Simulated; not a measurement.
# Zn: one candidate structure, part 2 of 2

Aim: relax Zn from this start, Bi type (C2/m, No. 12), and see where it ends.

DFT PBE, scalar-relativistic, plane waves, PAW.

## (4) Relaxing cell and atoms

input.yaml

```yaml
crystal:
  lattice:
    - [-1.7708842698, 1.7708842698, 1.2659331768]
    - [1.7708842698, -1.7708842698, 1.2659331768]
    - [1.7708842698, 1.7708842698, -1.2659331768]
  atoms:
    - { symbol: Zn, position: [0.5, 0.5, 0.0] }
basis:
  ecutwfc: 420
kpoints:
  mp_grid: { grid: [26, 26, 26] }
hamiltonian:
  xc: pbe
scf:
  occupations: { method: gaussian, width: 0.1 }
output:
  forces: true
  stress: true
  eigenvalues: true
relax:
  adjacent_minimum: "off"
  f_tol: 0.01
  max_steps: 80
  cell: { stress_tol: 0.05 }
```

Standard output:

```text
Warning: RAYON_NUM_THREADS=1 ignored (pool sized by the plan → 1); use --threads N
Engine: dft, x86_64-unknown-linux-gnu
Pseudopotentials: kind: paw
Pseudopotential: Zn, paw, valence charge 12, recommended cutoff 420 eV (normal), Zn.paw
Functional definition: PBE
  parameter kappa = 0.804
  parameter beta = 0.06672455060314922
  exchange = pbe_x(kappa = kappa, mu = beta*pi^2/3)
  correlation = pbe_c(beta = beta)
Crystal: 1 atoms, lattice volume = 15.880 Å³
Basis set: ecut = 420 eV, 325 PW (Γ), exchange–correlation on 40×40×40 points (8 copies of the dense FFT grid, shifted against one another)
Bands: 10, of which v1, the nominal top of the filled ones, is band 6 counted from 1 (5 counted from 0)
Symmetry: 16 space group operations
Space group: I4/mmm (ITA 139), of the structure as read, at distance tolerance 2.5e-5 Å
k-points: 1330 of 17576
Non-local potential: Zn, projectors of the file, l = 0: 2, l = 1: 2, l = 2: 3, l = 3: 1
PAW form: soft (Blöchl's): semilocal exchange-correlation on the pseudo side does not see the compensation charge
PAW one-centre angular grid: Zn, 590 points (default); XC on 64 Gauss nodes
Initial density: superposition of atomic densities (neutral atoms: chi_scale 0, normalization atom), corrected by the library's trained network
Initial wavefunctions: pseudopotential atomic-orbital guess
Functional: x = pbe(κ = 0.804, μ = 0.2195149727645171), c = pbe(β = 0.06672455060314922)
SCF iter   1: F=—  HF=-3319.002368 eV  |F-HF|=—  |Δ(HF+E_count)|=         —  Δρ=2.29e-3  dr2=5.77e-4  ethr=1.77e-3  ⟨swp⟩=4.8  Hψ=84889  notcnv=0
preconditioner: auto → none  [metal: Δε(μ)=0.009 eV  Ē_g=16.891 eV  σ=0.100 eV  W_gap=0.05  n_scr=4 (ndim 8)  ℏωp=32.3 eV  f_vac=0.000  D(μ)=0.30/eV (n_scr^D=0)  sad-step TF]
SCF iter   2: F=—  HF=-3319.002156 eV  |F-HF|=—  |Δ(HF+E_count)|=   2.12e-4  Δρ=1.63e-3  dr2=2.72e-4  ethr=4.81e-6  ⟨swp⟩=2.1  Hψ=31046  notcnv=0
SCF iter   3: F=—  HF=-3319.002045 eV  |F-HF|=—  |Δ(HF+E_count)|=   1.11e-4  Δρ=5.46e-4  dr2=4.21e-5  ethr=2.27e-6  ⟨swp⟩=2.0  Hψ=19853  notcnv=0
SCF iter   4: F=—  HF=-3319.002045 eV  |F-HF|=—  |Δ(HF+E_count)|=   5.63e-8  Δρ=2.58e-4  dr2=6.28e-6  ethr=3.51e-7  ⟨swp⟩=2.2  Hψ=20445  notcnv=0
SCF iter   5: F=—  HF=-3319.002043 eV  |F-HF|=—  |Δ(HF+E_count)|=   1.94e-6  Δρ=9.21e-5  dr2=8.36e-7  ethr=5.23e-8  ⟨swp⟩=2.7  Hψ=20987  notcnv=0
SCF iter   6: F=-3319.002043 eV  HF=-3319.002043 eV  |F-HF|=1.82e-9  |Δ(HF+E_count)|=   2.83e-7  Δρ=3.94e-6  dr2=1.56e-9  ethr=8.33e-10  ⟨swp⟩=3.3  Hψ=54367  notcnv=0
SCF 1 converged in 6 iterations: F = -3319.002043 eV  dr2 = 1.56e-9
relax step   1: F+E_penalty+E_count = -3319.00204302 eV  Δ(F+E_penalty+E_count) = +0.000e0 eV  max|allowed force component| = 0.000e0 eV/Å  Δτ_max = 0.0000 Å  P = +0.012 GPa  Ω = 15.880 Å³  (6 SCF iters, dr2 threshold 1.00e-7 eV, accepted)
Crystal: 1 atoms, lattice volume = 15.707 Å³
Basis set: ecut = 420 eV, 333 PW (Γ), exchange–correlation on 40×40×40 points (8 copies of the dense FFT grid, shifted against one another)
Initial density: handed on by an earlier stage of this run
Initial wavefunctions: those handed on with the density
iter 1 solved again at ethr=6.47e-7 eV; its pass at ethr=3.10e-3 eV (dr2=7.77e-5 eV) is discarded
SCF iter   1: F=—  HF=-3319.007746 eV  |F-HF|=—  |Δ(HF+E_count)|=         —  Δρ=6.86e-4  dr2=7.87e-5  ethr=6.47e-7  ⟨swp⟩=2.1  Hψ=130955  notcnv=0
preconditioner: auto → none  [metal: Δε(μ)=0.002 eV  Ē_g=16.957 eV  σ=0.100 eV  W_gap=0.01  n_scr=4 (ndim 8)  ℏωp=32.5 eV  f_vac=0.000  D(μ)=0.32/eV (n_scr^D=0)]
SCF iter   2: F=—  HF=-3319.007734 eV  |F-HF|=—  |Δ(HF+E_count)|=   1.23e-5  Δρ=5.18e-4  dr2=1.67e-5  ethr=6.47e-7  ⟨swp⟩=2.0  Hψ=19971  notcnv=0
SCF iter   3: F=—  HF=-3319.007729 eV  |F-HF|=—  |Δ(HF+E_count)|=   4.42e-6  Δρ=1.69e-4  dr2=4.20e-6  ethr=1.39e-7  ⟨swp⟩=2.0  Hψ=20140  notcnv=0
SCF iter   4: F=—  HF=-3319.007729 eV  |F-HF|=—  |Δ(HF+E_count)|=   5.32e-8  Δρ=6.87e-5  dr2=5.56e-7  ethr=3.50e-8  ⟨swp⟩=1.9  Hψ=18131  notcnv=0
SCF iter   5: F=-3319.007730 eV  HF=-3319.007730 eV  |F-HF|=2.98e-9  |Δ(HF+E_count)|=   1.07e-7  Δρ=1.55e-5  dr2=2.64e-8  ethr=8.33e-10  ⟨swp⟩=3.0  Hψ=50938  notcnv=0
SCF 2 converged in 5 iterations: F = -3319.007730 eV  dr2 = 2.64e-8
relax step   2: F+E_penalty+E_count = -3319.00772954 eV  Δ(F+E_penalty+E_count) = -5.687e-3 eV  max|allowed force component| = 0.000e0 eV/Å  Δτ_max = 0.0000 Å  P = +0.137 GPa  Ω = 15.707 Å³  energy of the carried Pulay correction = +1.245e-4 eV  (5 SCF iters, dr2 threshold 1.00e-7 eV, accepted)
Crystal: 1 atoms, lattice volume = 15.433 Å³
Basis set: ecut = 420 eV, 309 PW (Γ), exchange–correlation on 40×40×40 points (8 copies of the dense FFT grid, shifted against one another)
iter 1 solved again at ethr=2.53e-6 eV; its pass at ethr=3.10e-3 eV (dr2=3.03e-4 eV) is discarded
SCF iter   1: F=—  HF=-3319.012279 eV  |F-HF|=—  |Δ(HF+E_count)|=         —  Δρ=1.40e-3  dr2=3.05e-4  ethr=2.53e-6  ⟨swp⟩=2.4  Hψ=145657  notcnv=0
preconditioner: auto → none  [metal: Δε(μ)=0.021 eV  Ē_g=17.077 eV  σ=0.100 eV  W_gap=0.12  n_scr=4 (ndim 8)  ℏωp=32.7 eV  f_vac=0.000  D(μ)=0.21/eV (n_scr^D=0)]
SCF iter   2: F=—  HF=-3319.012265 eV  |F-HF|=—  |Δ(HF+E_count)|=   1.35e-5  Δρ=1.02e-3  dr2=7.52e-5  ethr=2.53e-6  ⟨swp⟩=2.7  Hψ=21952  notcnv=0
SCF iter   3: F=—  HF=-3319.012266 eV  |F-HF|=—  |Δ(HF+E_count)|=   7.42e-7  Δρ=3.43e-4  dr2=1.74e-5  ethr=6.26e-7  ⟨swp⟩=2.0  Hψ=20175  notcnv=0
SCF iter   4: F=—  HF=-3319.012263 eV  |F-HF|=—  |Δ(HF+E_count)|=   3.40e-6  Δρ=7.65e-5  dr2=4.23e-7  ethr=1.45e-7  ⟨swp⟩=2.0  Hψ=20332  notcnv=0
SCF iter   5: F=-3319.012263 eV  HF=-3319.012263 eV  |F-HF|=6.72e-10  |Δ(HF+E_count)|=   2.61e-8  Δρ=5.41e-6  dr2=2.42e-9  ethr=8.33e-10  ⟨swp⟩=6.9  Hψ=81025  notcnv=0
SCF 3 converged in 5 iterations: F = -3319.012263 eV  dr2 = 2.42e-9
relax step   3: F+E_penalty+E_count = -3319.01226275 eV  Δ(F+E_penalty+E_count) = -4.533e-3 eV  max|allowed force component| = 0.000e0 eV/Å  Δτ_max = 0.0000 Å  P = -0.036 GPa  Ω = 15.433 Å³  energy of the carried Pulay correction = +3.342e-4 eV  (5 SCF iters, dr2 threshold 1.00e-7 eV, accepted)
Crystal: 1 atoms, lattice volume = 15.534 Å³
iter 1 solved again at ethr=3.37e-7 eV; its pass at ethr=3.10e-3 eV (dr2=4.05e-5 eV) is discarded
SCF iter   1: F=—  HF=-3319.013209 eV  |F-HF|=—  |Δ(HF+E_count)|=         —  Δρ=4.69e-4  dr2=3.81e-5  ethr=3.37e-7  ⟨swp⟩=2.8  Hψ=137366  notcnv=0
preconditioner: auto → none  [metal: Δε(μ)=0.007 eV  Ē_g=17.049 eV  σ=0.100 eV  W_gap=0.04  n_scr=4 (ndim 8)  ℏωp=32.6 eV  f_vac=0.000  D(μ)=0.26/eV (n_scr^D=0)]
SCF iter   2: F=—  HF=-3319.013202 eV  |F-HF|=—  |Δ(HF+E_count)|=   6.59e-6  Δρ=3.33e-4  dr2=7.96e-6  ethr=3.17e-7  ⟨swp⟩=2.0  Hψ=19874  notcnv=0
SCF iter   3: F=—  HF=-3319.013201 eV  |F-HF|=—  |Δ(HF+E_count)|=   1.54e-6  Δρ=1.14e-4  dr2=2.09e-6  ethr=6.63e-8  ⟨swp⟩=2.0  Hψ=20330  notcnv=0
SCF iter   4: F=-3319.013201 eV  HF=-3319.013201 eV  |F-HF|=2.57e-8  |Δ(HF+E_count)|=   2.48e-7  Δρ=2.58e-5  dr2=4.21e-8  ethr=8.33e-10  ⟨swp⟩=4.1  Hψ=74655  notcnv=0
SCF 4 converged in 4 iterations: F = -3319.013201 eV  dr2 = 4.21e-8
relax step   4: F+E_penalty+E_count = -3319.01320064 eV  Δ(F+E_penalty+E_count) = -9.379e-4 eV  max|allowed force component| = 0.000e0 eV/Å  Δτ_max = 0.0000 Å  P = -0.161 GPa  Ω = 15.534 Å³  energy of the carried Pulay correction = +2.583e-4 eV  (4 SCF iters, dr2 threshold 1.00e-7 eV, accepted)
Crystal: 1 atoms, lattice volume = 15.506 Å³
iter 1 solved again at ethr=4.32e-8 eV; its pass at ethr=3.10e-3 eV (dr2=5.18e-6 eV) is discarded
SCF iter   1: F=—  HF=-3319.013240 eV  |F-HF|=—  |Δ(HF+E_count)|=         —  Δρ=1.92e-4  dr2=3.62e-6  ethr=4.32e-8  ⟨swp⟩=2.0  Hψ=123347  notcnv=0
preconditioner: auto → none  [metal: Δε(μ)=0.005 eV  Ē_g=17.057 eV  σ=0.100 eV  W_gap=0.03  n_scr=4 (ndim 8)  ℏωp=32.7 eV  f_vac=0.000  D(μ)=0.25/eV (n_scr^D=0)]
SCF iter   2: F=—  HF=-3319.013238 eV  |F-HF|=—  |Δ(HF+E_count)|=   2.07e-6  Δρ=6.02e-5  dr2=2.40e-7  ethr=3.01e-8  ⟨swp⟩=2.0  Hψ=20200  notcnv=0
SCF iter   3: F=—  HF=-3319.013238 eV  |F-HF|=—  |Δ(HF+E_count)|=   3.26e-7  Δρ=2.95e-5  dr2=9.47e-8  ethr=6.91e-10  ⟨swp⟩=6.5  Hψ=77520  notcnv=0
SCF iter   4: F=-3319.013238 eV  HF=-3319.013238 eV  |F-HF|=1.39e-9  |Δ(HF+E_count)|=   3.36e-8  Δρ=4.62e-6  dr2=2.45e-9  ethr=6.91e-10  ⟨swp⟩=4.2  Hψ=43075  notcnv=0
SCF 5 converged in 4 iterations: F = -3319.013238 eV  dr2 = 2.45e-9
relax step   5: F+E_penalty+E_count = -3319.01323773 eV  Δ(F+E_penalty+E_count) = -3.709e-5 eV  max|allowed force component| = 0.000e0 eV/Å  Δτ_max = 0.0000 Å  P = -0.042 GPa  Ω = 15.506 Å³  energy of the carried Pulay correction = +2.779e-4 eV  (4 SCF iters, dr2 threshold 8.29e-8 eV, accepted)
Crystal: 1 atoms, lattice volume = 15.497 Å³
iter 1 solved again at ethr=4.74e-9 eV; its pass at ethr=3.10e-3 eV (dr2=5.69e-7 eV) is discarded
SCF iter   1: F=—  HF=-3319.013247 eV  |F-HF|=—  |Δ(HF+E_count)|=         —  Δρ=6.20e-5  dr2=4.05e-7  ethr=4.74e-9  ⟨swp⟩=2.0  Hψ=123287  notcnv=0
preconditioner: auto → none  [metal: Δε(μ)=0.004 eV  Ē_g=17.063 eV  σ=0.100 eV  W_gap=0.02  n_scr=4 (ndim 8)  ℏωp=32.7 eV  f_vac=0.000  D(μ)=0.25/eV (n_scr^D=0)]
SCF iter   2: F=—  HF=-3319.013245 eV  |F-HF|=—  |Δ(HF+E_count)|=   1.36e-6  Δρ=2.36e-5  dr2=3.49e-8  ethr=3.38e-9  ⟨swp⟩=2.0  Hψ=20241  notcnv=0
SCF iter   3: F=—  HF=-3319.013245 eV  |F-HF|=—  |Δ(HF+E_count)|=   3.83e-8  Δρ=8.39e-6  dr2=9.23e-9  ethr=5.45e-11  ⟨swp⟩=6.5  Hψ=74495  notcnv=0
SCF iter   4: F=-3319.013245 eV  HF=-3319.013245 eV  |F-HF|=4.55e-13  |Δ(HF+E_count)|=   3.62e-9  Δρ=1.31e-6  dr2=1.66e-10  ethr=5.45e-11  ⟨swp⟩=4.7  Hψ=44536  notcnv=0
SCF 6 converged in 4 iterations: F = -3319.013245 eV  dr2 = 1.66e-10
relax step   6: F+E_penalty+E_count = -3319.01324519 eV  Δ(F+E_penalty+E_count) = -7.458e-6 eV  max|allowed force component| = 0.000e0 eV/Å  Δτ_max = 0.0000 Å  P = -0.002 GPa  Ω = 15.497 Å³  energy of the carried Pulay correction = +2.842e-4 eV  (4 SCF iters, dr2 threshold 6.54e-9 eV, accepted)
Initial wavefunctions: pseudopotential atomic-orbital guess (no wavefunctions were taken with the density)
iter 1 solved again at ethr=1.17e-6 eV; its pass at ethr=3.10e-3 eV (dr2=1.40e-4 eV) is discarded
SCF iter   1: F=—  HF=-3319.012823 eV  |F-HF|=—  |Δ(HF+E_count)|=         —  Δρ=4.92e-4  dr2=9.71e-7  ethr=1.17e-6  ⟨swp⟩=2.1  Hψ=116822  notcnv=0
preconditioner: auto → none  [metal: Δε(μ)=0.004 eV  Ē_g=17.064 eV  σ=0.100 eV  W_gap=0.02  n_scr=4 (ndim 8)  ℏωp=32.7 eV  f_vac=0.000  D(μ)=0.25/eV (n_scr^D=0)]
SCF iter   2: F=—  HF=-3319.012919 eV  |F-HF|=—  |Δ(HF+E_count)|=   9.60e-5  Δρ=2.53e-4  dr2=5.34e-7  ethr=8.09e-9  ⟨swp⟩=2.0  Hψ=20575  notcnv=0
SCF iter   3: F=—  HF=-3319.012949 eV  |F-HF|=—  |Δ(HF+E_count)|=   3.05e-5  Δρ=7.75e-5  dr2=2.28e-7  ethr=4.45e-9  ⟨swp⟩=2.0  Hψ=21205  notcnv=0
SCF iter   4: F=—  HF=-3319.012951 eV  |F-HF|=—  |Δ(HF+E_count)|=   1.73e-6  Δρ=1.12e-5  dr2=8.11e-10  ethr=1.90e-9  ⟨swp⟩=2.0  Hψ=20329  notcnv=0
SCF iter   5: F=-3319.012951 eV  HF=-3319.012951 eV  |F-HF|=9.09e-13  |Δ(HF+E_count)|=   6.51e-8  Δρ=1.81e-7  dr2=4.39e-12  ethr=1.00e-12  ⟨swp⟩=4.6  Hψ=61013  notcnv=0
SCF 7 converged in 5 iterations: F = -3319.012951 eV  dr2 = 4.39e-12
relax step   7: F+E_penalty+E_count = -3319.01295120 eV  Δ(F+E_penalty+E_count) = +2.940e-4 eV  max|allowed force component| = 0.000e0 eV/Å  Δτ_max = 0.0000 Å  P = -0.017 GPa  Ω = 15.497 Å³  stress off target by 2.04e-2 GPa  SCF on the basis re-selected at this cell (its energy is not comparable with the rows above)  (5 SCF iters)
basis re-selected at this cell: Δ(F+E_penalty+E_count) = +2.940e-4 eV, ΔP = -0.015 GPa vs the last step (what re-selecting the basis moved, of the pressure what is left beyond the Pulay correction that the steps carried, after the strain that the cell walked since its last selection, with what the two solves' SCF thresholds leave and, on support functions, any second-order correction that the steps lacked; it is no measure of the basis error at this ecutwfc). This SCF's stress stands 2.04e-2 GPa from its target on what of the cell is left free (relax.cell.stress_tol is 5.00e-2 GPa) and its largest allowed force component is 0.00e0 eV/Å (relax.f_tol is 1.00e-2 eV/Å): within both
SCF converged after 5 iterations
Free energy (F): -3319.012951 eV
Harris-Foulkes:  -3319.012951 eV  (|F-HF|=9.09e-13)
Internal energy: -3319.011686 eV  (E = F + TS)
E sigma→0 (E₀):  -3319.012318 eV
Entropy (-TS):   -0.001266 eV (-1.266 meV/atom)
Fermi energy:    10.650589 eV
--- Per-component energies (eV) ---
  E_band       = 45.891051
  E_kinetic    = 130.900253
  E_local      = -1551.919840  (includes V_loc(G=0)·N_el)
  E_nonlocal   = 610.483700
  E_hartree    = 650.272016
  E_xc         = -137.669992
  E_vxc        = -52.542991  (∫ρ·V_xc dr)
  E_paw        = -1824.698252  (= ΣΔE_a)
  E_vpaw       = -391.573780  (= ΣTr[D̂ρ^β])
  E_aug_tail   = -0.000366  (compensation charges beyond the density's cutoff)
  E_ewald      = -1196.379206
  E_smearing   = -0.001266  (= −TS)
  E_closure    = 0.000000  (closes the sum)
  Σ components = -3319.012951   (vs F -3319.012951, Δ=0.00e0)
--- Forces (eV/Å), atoms counted from 1 ---
  atom   1  Zn    -0.00000000     0.00000000    -0.00000000
  max |Σ_I F_I| component: 7.57e-29 eV/Å
--- Stress (GPa, compression-positive) ---
       -0.015368      -0.000000       0.000000
       -0.000000      -0.015368       0.000000
       -0.000000       0.000000      -0.020372
  P = ⅓ Tr σ = -0.0170 GPa (-0.170 kbar)
--- Band table (eV; the first three rows and the last of 1330) ---
  k-point 0: bands = ["0.5125", "2.8083", "3.1064", "3.3843", "3.3843", "3.6883", "25.2550", "25.2550", "28.0232", "29.7385"]
  k-point 1: bands = ["0.5505", "2.8123", "3.1041", "3.3827", "3.3912", "3.6849", "24.4592", "25.2998", "28.4512", "30.1683"]
  k-point 2: bands = ["0.6634", "2.8249", "3.0978", "3.3779", "3.4112", "3.6750", "22.9733", "25.4334", "28.8127", "31.4627"]
  k-point 1329: bands = ["2.4034", "2.5408", "3.8265", "3.8265", "3.8824", "12.5383", "12.5383", "14.9337", "17.3941", "21.8542"]
--- Relaxed structure (6 steps of the walk, 6 accepted, 1 SCFs on fresh bases) ---
  F+E_penalty+E_count = -3319.01295120 eV   max|allowed force component| = 0.000e0 eV/Å   (the final SCF, on the basis selected at the relaxed cell)
  cell:  # Å, volume = 15.4966 Å³
    - [-1.721995710588376, 1.721995710588376, 1.3065103776599873]
    - [1.721995710588376, -1.721995710588376, 1.3065103776599873]
    - [1.721995710588376, 1.721995710588376, -1.3065103776599873]
  atoms:
    - { symbol: Zn, position: [0.4999999999999999, 0.4999999999999999, 7.041180926637781e-35] }
```

Wall time 58 s (1 thread of an x86-64 CPU, shared host); peak memory 0.58 GiB.

The steps of the relaxation:

| step | energy from step 1 (eV/cell) | largest force component (eV/Å) | pressure (GPa) | volume (Å³) |
| --- | --- | --- | --- | --- |
| 1 | 0.0000 | 0.0000 | 0.01 | 15.88 |
| 2 | -0.0057 | 0.0000 | 0.14 | 15.71 |
| 3 | -0.0102 | 0.0000 | -0.04 | 15.43 |
| 4 | -0.0112 | 0.0000 | -0.16 | 15.53 |
| 5 | -0.0112 | 0.0000 | -0.04 | 15.51 |
| 6 | -0.0112 | 0.0000 | 0.00 | 15.50 |
| 7 | -0.0109 | 0.0000 | -0.02 | 15.50 |

Step 1 is the start. Step 7 repeats the geometry before it on a plane-wave basis chosen anew for that cell, so its energy need not be comparable with the rows above.

Lengths and angles in the start's conventional setting:

|  | before | after | change |
| --- | --- | --- | --- |
| a (Å) | 3.542 | 3.444 | -2.8 % |
| b (Å) | 3.542 | 3.444 | -2.8 % |
| c (Å) | 2.532 | 2.613 | +3.2 % |
| volume (Å³/atom) | 15.88 | 15.50 | -2.4 % |
| shortest distance (Å) | 2.532 | 2.613 | +3.2 % |
| space group (0.01 Å) | I4/mmm | I4/mmm | same |

Forces and stress were held to the start's 16 operations: a distortion of lower symmetry was not tested.

## (5) Results

This closing draws on all 2 parts. Changes of volume or cell count from the first structure of part 1.

```
           quantity                                                                      value
cell (conventional)  a = 3.444 Å, b = 3.444 Å, c = 2.613 Å, α = 90.00°, β = 90.00°, γ = 90.00°
        space group                                                           I4/mmm (No. 139)
             volume                                                              15.50 Å³/atom
    gap on the mesh                                                               none (metal)
```

The structure ended in another space group than at the start: C2/m to I4/mmm.
